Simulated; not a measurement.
# interstitial Li in Si: molecular dynamics, part 2 of 3

The plan is to see whether the interstitial stays in its void or moves on. The start is relaxed first. Runs: 290 steps of 1 fs at constant energy, with velocities drawn for 3000 K; 190 steps of 1.5 fs under a Nosé-Hoover thermostat at 2100 K. The host cell (diamond) has 16 atoms; the extra atom is the last.

DFT PBE, plane waves, PAW, scalar-relativistic, collinear spin. The steps go on from the part before.

## (6) What the atoms did

One step in 12; energies are changes from step 0; msd is the mean square displacement from the start, the centre of mass held:

```csv
time (fs),T (K),potential energy change (meV/atom),total energy change (meV/atom),msd Li (Å²),msd Si (Å²)
0.0,3000,0.0,0.00,0.000,0.000
12.0,1887,135.7,0.26,0.307,0.028
24.0,1660,163.2,0.18,0.611,0.081
36.0,1819,143.9,0.15,0.606,0.153
48.0,1363,199.4,0.22,0.655,0.243
60.0,1162,223.8,0.20,0.746,0.334
72.0,1022,240.9,0.19,0.849,0.419
84.0,754,273.4,0.21,0.961,0.491
96.0,594,293.0,0.23,1.054,0.541
108.0,698,280.2,0.19,1.118,0.564
120.0,524,301.5,0.25,1.131,0.563
132.0,821,265.3,0.20,1.112,0.536
144.0,1042,238.4,0.20,1.076,0.492
156.0,977,246.3,0.23,0.956,0.443
168.0,1110,230.1,0.22,0.829,0.386
180.0,1360,199.7,0.21,0.766,0.329
192.0,1519,180.3,0.18,0.705,0.281
204.0,1380,197.2,0.20,0.667,0.245
216.0,1273,210.3,0.22,0.568,0.216
228.0,1523,179.9,0.20,0.236,0.192
240.0,1788,147.6,0.16,0.069,0.176
252.0,1567,174.6,0.23,0.247,0.173
264.0,1562,175.1,0.15,0.183,0.184
276.0,1253,212.8,0.24,0.073,0.202
288.0,1485,184.5,0.18,0.183,0.215
290.0,1546,177.0,0.17,0.207,0.217
```

time (fs), T (K) and a bar:
```
      0.0       3000 ##############################
     13.0       1781 ###############
     25.0       1706 ##############
     38.0       1748 ##############
     50.0       1315 #########
     63.0       1116 ######
     76.0        978 #####
     88.0        628 
    101.0        673 #
    113.0        622 
    126.0        603 
    139.0       1018 #####
    151.0        993 #####
    164.0       1045 ######
    177.0       1293 #########
    189.0       1511 ###########
    202.0       1409 ##########
    214.0       1275 ########
    227.0       1489 ###########
    240.0       1788 ###############
    252.0       1567 ############
    265.0       1546 ############
    277.0       1246 ########
    290.0       1546 ############
```

Pair distribution over the second half of the run:

```csv
r (Å),g Si–Si,g Si–Li
0.68,0.00,0.00
0.84,0.00,0.00
1.00,0.00,0.00
1.16,0.00,0.00
1.32,0.00,0.00
1.48,0.00,0.00
1.64,0.00,0.00
1.80,0.00,0.00
1.96,0.00,0.03
2.12,0.22,0.57
2.28,2.80,1.24
2.44,3.19,3.11
2.60,0.88,3.35
2.76,0.25,2.31
2.92,0.15,1.20
3.08,0.25,1.10
```

First peaks of g(r) (not always the tallest), and, where a minimum follows, the mean number of second-named atoms round a first-named one up to the next minimum:

```csv
pair,peak (Å),height,minimum (Å),neighbours
Si–Si,2.36,3.7,-,-
Si–Li,2.52,3.7,-,-
```

Maxima of the velocity power spectrum (cm⁻¹, relative height; resolution about 230 cm⁻¹): 350 (73).

## (7) Snapshots as a file

Extended XYZ, with forces in eV/Å:

```xyz
17
Lattice="0.000 5.430 5.430 5.430 0.000 5.430 5.430 5.430 0.000" Properties=species:S:1:pos:R:3:forces:R:3 pbc="T T T" time_fs=48.0 T=1363 dE=3.3890
Si   -0.037    0.068    0.287   -1.432   -0.722    0.237
Si    0.948    1.423    1.848    1.561   -0.109    0.077
Si    2.211    2.780    0.228   -0.830    0.221   -0.775
Si    3.821    3.919    1.400    2.103   -0.420   -0.200
Si    2.796   -0.085    2.718   -2.271   -1.692    0.457
Si    4.166    1.108    3.991    0.522    0.917    1.257
Si    5.408    2.142    2.337   -0.372    0.982   -0.503
Si    6.458    3.666    3.759    1.415    1.208    0.281
Si   -0.095    3.037    3.145    1.198    0.452    0.914
Si    1.599    4.263    4.647   -0.791   -1.307   -1.520
Si    2.674    5.251    2.817   -0.108    1.355    0.712
Si    3.614    7.221    3.963    0.200   -1.437    0.102
Si    3.045    2.631    5.505    0.318   -0.242   -0.094
Si    4.350    4.071    6.844   -0.084    1.237   -1.496
Si    5.556    5.612    4.798   -0.880   -0.177    1.002
Si    7.106    6.455    6.499   -1.085    0.046   -0.060
Li    2.942    5.972    5.929    0.535   -0.314   -0.390
17
Lattice="0.000 5.430 5.430 5.430 0.000 5.430 5.430 5.430 0.000" Properties=species:S:1:pos:R:3:forces:R:3 pbc="T T T" time_fs=97.0 T=608 dE=4.9500
Si   -0.212   -0.046    0.620    1.316    0.727   -1.228
Si    1.045    1.473    2.106   -0.449   -0.767   -0.044
Si    1.797    3.014    0.414    0.243    0.331   -1.058
Si    3.883    3.719    1.391   -1.048    0.155    0.647
Si    2.675   -0.538    2.881    2.056    2.335   -1.069
Si    4.230    1.010    4.022    0.134   -0.484    0.243
Si    5.396    2.001    2.089   -0.328   -0.042    0.878
Si    6.389    3.682    3.466   -1.085   -0.976    1.585
Si    0.016    3.390    3.281   -0.650   -0.827   -1.185
Si    1.647    4.138    4.728    0.248    0.642    0.090
Si    2.670    5.421    2.849   -0.008   -0.594   -0.271
Si    3.637    7.290    3.977    0.056    0.452   -0.083
Si    3.389    2.584    5.569   -0.914    0.250   -0.138
Si    4.726    4.507    6.549   -0.655   -1.983    1.621
Si    5.280    5.590    4.573    0.780    0.388   -0.127
Si    7.046    6.285    6.234    0.426    0.421    0.236
Li    2.956    6.146    6.082   -0.121   -0.029   -0.098
17
Lattice="0.000 5.430 5.430 5.430 0.000 5.430 5.430 5.430 0.000" Properties=species:S:1:pos:R:3:forces:R:3 pbc="T T T" time_fs=145.0 T=1038 dE=4.0618
Si    0.129   -0.209    0.506   -1.180    0.072    0.864
Si    1.058    1.178    2.261   -0.094    0.429   -0.920
Si    1.686    3.089    0.414    0.511   -0.361    0.026
Si    3.792    3.792    1.618    0.335    0.046   -1.116
Si    2.878   -0.236    2.660    0.197   -0.714    1.298
Si    4.393    0.980    4.258   -0.875   -0.196   -0.598
Si    5.186    1.923    2.231    0.717    0.726    0.374
Si    6.266    3.770    3.592    1.161    0.006   -0.208
Si    0.079    3.176    3.154   -0.761   -0.627   -1.125
Si    1.625    4.197    4.515    0.864   -0.345   -0.096
Si    2.662    5.453    2.792   -0.020    0.787   -0.283
Si    3.597    7.410    3.924    0.213    0.202   -0.379
Si    3.168    2.608    5.494   -0.011    0.236   -0.577
Si    4.618    4.156    6.541    0.103    0.443    0.346
Si    5.404    5.736    4.643   -0.326   -0.052    0.284
Si    7.060    6.465    6.219   -0.674   -0.147    1.349
Li    3.019    6.270    5.793   -0.161   -0.505    0.762
17
Lattice="0.000 5.430 5.430 5.430 0.000 5.430 5.430 5.430 0.000" Properties=species:S:1:pos:R:3:forces:R:3 pbc="T T T" time_fs=193.0 T=1516 dE=3.0714
Si    0.092   -0.398    0.418   -0.323    0.096   -1.465
Si    1.181    0.962    1.891    0.299    0.668    0.836
Si    1.871    2.863    0.377    0.382   -0.188   -0.075
Si    3.755    3.877    1.434    0.572   -0.236    0.505
Si    3.073   -0.383    2.954   -0.056   -0.040   -2.242
Si    4.218    0.980    4.316    1.378    0.748    0.342
Si    5.346    2.464    2.700   -1.668   -0.345   -0.145
Si    6.741    3.926    3.687   -0.759    0.475    1.829
Si   -0.047    2.717    2.886    0.939    1.020   -0.153
Si    1.589    4.138    4.139   -0.926   -0.079   -0.588
Si    2.800    5.660    2.642   -0.757   -0.150    0.704
Si    3.445    7.586    3.975    0.007   -1.042    0.287
Si    2.871    2.596    5.263    0.017    0.230    1.636
Si    4.451    4.061    6.505   -0.032   -0.562    0.219
Si    5.496    5.714    4.916   -0.379   -0.313    0.274
Si    6.718    6.800    6.686    0.968   -0.253   -1.386
Li    3.018    5.973    5.919    0.337   -0.029   -0.577
17
Lattice="0.000 5.430 5.430 5.430 0.000 5.430 5.430 5.430 0.000" Properties=species:S:1:pos:R:3:forces:R:3 pbc="T T T" time_fs=242.0 T=1776 dE=2.5344
Si   -0.053   -0.373   -0.089    0.342    0.473    0.831
Si    1.369    0.777    1.690   -0.510   -0.107   -0.980
Si    2.285    2.544    0.427    1.196    0.926   -0.220
Si    3.925    4.057    1.476   -1.158    0.022    0.178
Si    3.123   -0.365    2.725    0.151    0.147    1.242
Si    4.228    1.340    4.259   -1.626   -1.231   -0.013
Si    5.234    2.861    2.997    1.905    1.142   -0.614
Si    6.915    4.205    4.377   -0.306   -0.948   -1.367
Si    0.072    2.437    2.620   -0.197    0.606   -0.828
Si    1.362    3.963    3.770   -0.097   -0.339    0.557
Si    2.518    5.710    2.680    0.991   -0.596   -0.505
Si    3.755    7.330    3.988   -0.111   -1.318    1.130
Si    2.655    2.733    5.462   -0.784   -1.206   -1.246
Si    4.353    3.846    6.397    0.944    0.598    1.785
Si    5.428    5.657    5.335   -1.266    0.705   -0.472
Si    6.525    7.009    6.847    0.020    0.556    0.292
Li    2.635    5.291    5.222    0.505    0.568    0.230
17
Lattice="0.000 5.430 5.430 5.430 0.000 5.430 5.430 5.430 0.000" Properties=species:S:1:pos:R:3:forces:R:3 pbc="T T T" time_fs=290.0 T=1546 dE=3.0090
Si   -0.235   -0.164   -0.297    0.317   -0.496    0.281
Si    1.357    0.650    1.304    0.650    0.951   -0.017
Si    3.042    2.596    0.266   -1.262   -0.257   -0.231
Si    4.020    4.337    1.583    0.826   -0.646   -1.206
Si    2.882   -0.298    2.973   -0.039   -0.068   -1.296
Si    3.955    1.474    4.000    0.685    0.463    0.076
Si    5.470    3.303    3.130   -0.877   -1.262   -0.283
Si    6.955    4.277    4.634    0.529   -0.808    0.406
Si    0.071    2.283    2.293   -0.276   -0.749    0.667
Si    1.098    3.755    3.694    0.590    1.353    1.348
Si    2.467    5.526    2.701   -1.344    0.478    0.035
Si    4.122    6.652    3.959    0.730    2.074   -0.693
Si    2.394    2.596    5.353    1.194    1.153   -0.717
Si    4.204    3.838    6.689   -1.625    0.036    0.395
Si    5.329    5.648    5.710    0.971   -0.270   -0.279
Si    6.472    7.249    6.964    0.162   -0.970    1.312
Li    3.005    5.328    5.243   -1.230   -0.982    0.200
```

Reading of run 1. The temperature starts at 3000 K and averages 1382 K in the second half, where it ranges from 977 to 1788 K. About half is expected from a start at a minimum: kinetic energy passes into potential energy until both shares match. The total energy strays from its start by at most 0.32 meV/atom, 0.2 % of the mean kinetic energy, which is good for a step of 1 fs. The farthest move is 1.13 Å against a mean nearest distance of 2.3 Å: a large displacement, and the run is too short to tell whether atoms leave their places. The interstitial Li17 strays up to 1.08 Å from where this run began and ends 0.46 Å from it (the host's drift taken out).

## (8) Run 2

190 steps of 1.5 fs under a Nosé-Hoover thermostat at 2100 K, starting from the last frame of an earlier run, with new velocities.

File input.yaml:

```yaml
crystal:
  lattice:
    - [0.0, 5.43, 5.43]
    - [5.43, 0.0, 5.43]
    - [5.43, 5.43, 0.0]
  atoms:
    - { symbol: Si, position: [-0.02072484, -0.03391058, -0.00940064] }
    - { symbol: Si, position: [0.05496373, 0.18524835, 0.06468681] }
    - { symbol: Si, position: [-0.01663842, 0.06556428, 0.49471478] }
    - { symbol: Si, position: [0.17485578, 0.11657828, 0.62379892] }
    - { symbol: Si, position: [-0.01902623, 0.5665445, -0.03581008] }
    - { symbol: Si, position: [0.13984371, 0.59684059, 0.13156653] }
    - { symbol: Si, position: [0.08877542, 0.48772655, 0.51958147] }
    - { symbol: Si, position: [0.18013477, 0.67322019, 0.60753231] }
    - { symbol: Si, position: [0.41489525, 0.00742674, 0.00559976] }
    - { symbol: Si, position: [0.58477773, 0.09544869, 0.10673638] }
    - { symbol: Si, position: [0.53035226, -0.03297845, 0.48722646] }
    - { symbol: Si, position: [0.59754857, 0.13161638, 0.62753123] }
    - { symbol: Si, position: [0.51148619, 0.47439538, -0.03342871] }
    - { symbol: Si, position: [0.58222689, 0.64961481, 0.12460576] }
    - { symbol: Si, position: [0.55506019, 0.49641216, 0.48504493] }
    - { symbol: Si, position: [0.71281876, 0.56973367, 0.62223536] }
    - { symbol: Li, position: [0.69670935, 0.26887956, 0.28457836], spin: 1.0 }
magnetization:
  spin_polarized: true
basis:
  ecutwfc: 420.0
kpoints:
  mp_grid: { grid: [2, 2, 2] }
hamiltonian:
  xc: pbe
  pseudopotentials: { kind: paw, paw: { folder: soft_1 } }
scf:
  occupations: { method: fermi_dirac, width: 0.05 }
  lower_state_search: "off"
md:
  timestep: 1.5
  n_steps: 190
  ensemble: nvt_nose_hoover
  temperature: 2100.0
  initial_velocities: maxwell_boltzmann
  seed: 394566
  nose_hoover: { tau: 50.0, chain_length: 1 }
```

On the command line:

```console
> dft run input.yaml --threads 1 --pin off --max-ram 3072MiB --backend cpu --events-out ev --progress --plain --runs-dir out
```

Standard output (excerpt; [...] marks lines left out):

```text
Warning: md: disabling space-group detection — thermal motion breaks the input geometry's symmetry, so no spatial operation reduces the k-mesh or symmetrises the density; time reversal is kept, so that k and −k are solved as one point where they differ and the mesh holds both, and exact [...]
Warning: RAYON_NUM_THREADS=1 ignored (pool sized by the plan → 1); use --threads N
[...]
Pseudopotentials: kind: paw
Pseudopotential: Si, paw, valence charge 4, recommended cutoff 420 eV (normal), <dir>
Pseudopotential: Li, paw, valence charge 3, recommended cutoff 420 eV (normal), <dir>
Functional definition: PBE
[...]
Crystal: 17 atoms, lattice volume = 320.206 Å³
[...]
WARN: the starting moments were not kept: the SCF closed with an absolute magnetisation of 2.8e-5 μB, where they sum to 1 μB in size (1 site). That is at most 0.1 of that sum. Measured as dr2_m measures the in/out step, that magnetisation stands 1.4e-11 eV from none, at or under the [...]
md step     0: t =     0.00 fs  T =  2100.0 K  F+E_penalty+E_count = -10372.82552374 eV  E_kin = 4.343136 eV  conserved = -10368.48238778 eV  (14 SCF iters)
[...]
Starting moments: Σ|m| = 1 μB on 1 of 17 sites; this step starts from the density that it was given
[...]
spin=Collinear: Resta preconditioning applied to the charge; magnetization (m = ρ↑ − ρ↓) channel mixes plain (no charge-response kernel on spin).
[...]
SCF iter   4: F=—  HF=-10372.864500 eV  |F-HF|=—  |Δ(HF+E_count)|=   2.89e-6  Δρ=1.73e-5 (↑1.73e-5 ↓1.72e-5)  dr2=3.01e-6  dr2_m=3.75e-7  M=0.000 μB ∫|m|=0.000 μB  β_m=0.81  ethr=1.12e-7  ⟨swp⟩=2.0  Hψ=1370  notcnv=0
```

## (9) The log goes on: dynamics from the last frame of the run before

The log, continued (excerpt; [...] marks lines left out):

```text
SCF iter   5: F=—  HF=-10372.864501 eV  |F-HF|=—  |Δ(HF+E_count)|=   9.08e-7  Δρ=5.25e-6 (↑4.93e-6 ↓5.25e-6)  dr2=3.21e-7  dr2_m=2.68e-8  M=0.000 μB ∫|m|=0.000 μB  β_m=0.90  ethr=4.49e-9  ⟨swp⟩=2.1  Hψ=1351  notcnv=0
[...]
md step     1: t =     1.50 fs  T =  2118.8 K  F+E_penalty+E_count = -10372.86450160 eV  E_kin = 4.381954 eV  conserved = -10368.48253894 eV  (8 SCF iters)
[...]
  atom   4  Si     0.04467201     0.18421353    -0.32209196
  atom   5  Si    -0.30550636     0.49122778    -0.34268292
  atom   6  Si     0.53402246    -0.25033453    -2.31321779
  atom   7  Si    -0.27438925     0.02776955    -0.31665864
  atom   8  Si    -0.51486928    -0.08394065     0.00870658
[...]
--- MD trajectory: 190 steps, t = 0.0 → 285.0 fs ---
  final state: T = 2203.1 K   F+E_penalty+E_count = -10368.14903201 eV   E_kin = 4.556392 eV
  conserved energy: peak-to-peak 1.199e-2 eV (7.051e-4 eV/atom) over 285.0 fs
```

Wall time 23 min (1 thread of Intel Xeon 6975P-C (Granite Rapids), shared host); peak memory 0.73 GiB.

## (10) What the atoms did

The trajectory, every 14 steps (energies from step 0); msd is the mean square displacement from the start, the centre of mass held:

```csv
time (fs),T (K),potential energy change (meV/atom),conserved energy change (meV/atom),msd Li (Å²),msd Si (Å²)
0.0,2100,0.0,0.00,0.000,0.000
21.0,1261,104.3,0.21,0.310,0.061
42.0,1887,49.0,0.06,0.403,0.135
63.0,1852,97.7,0.25,0.199,0.248
84.0,1959,130.8,0.22,0.299,0.389
105.0,2638,110.7,0.25,0.484,0.546
126.0,2532,171.2,0.23,0.616,0.748
147.0,2390,215.1,0.33,0.321,0.946
168.0,2099,263.4,0.43,0.898,1.114
189.0,2225,256.0,0.37,0.422,1.297
210.0,1967,294.9,0.59,1.693,1.467
231.0,2222,269.6,0.53,2.168,1.641
252.0,2040,294.2,0.55,4.869,1.839
273.0,2208,275.7,0.51,10.638,1.995
285.0,2203,275.1,0.50,14.145,2.059
```

time (fs), T (K) and a bar:
```
      0.0       2100 ###################
     12.0       1789 #############
     25.5       1129 
     37.5       1575 #########
     49.5       2176 #####################
     61.5       1892 ###############
     75.0       1777 #############
     87.0       2060 ##################
     99.0       2476 ##########################
    111.0       2655 ##############################
    124.5       2498 ###########################
    136.5       2263 ######################
    148.5       2445 ##########################
    160.5       2479 ###########################
    174.0       1819 ##############
    186.0       2160 ####################
    198.0       2274 #######################
    210.0       1967 ################
    223.5       2311 #######################
    235.5       2144 ####################
    247.5       2032 ##################
    259.5       2181 #####################
    273.0       2208 #####################
    285.0       2203 #####################
```

Pair distribution over the second half of the run:

```csv
r (Å),g Si–Si,g Si–Li
0.68,0.00,0.00
0.84,0.00,0.00
1.00,0.00,0.00
1.16,0.00,0.00
1.32,0.00,0.00
1.48,0.00,0.00
1.64,0.00,0.00
1.80,0.00,0.04
1.96,0.02,0.28
2.12,0.65,0.80
2.28,2.18,2.21
2.44,2.25,2.49
2.60,1.30,1.72
2.76,0.82,1.28
2.92,0.65,1.05
3.08,0.62,0.83
```

First peaks of g(r) (not always the tallest), and, where a minimum follows, the mean number of second-named atoms round a first-named one up to the next minimum:

```csv
pair,peak (Å),height,minimum (Å),neighbours
Si–Si,2.36,2.4,-,-
Si–Li,2.36,2.6,-,-
```

Maxima of the velocity power spectrum (cm⁻¹, relative height; resolution about 230 cm⁻¹): 320 (83).

[end of part 2 of 3]
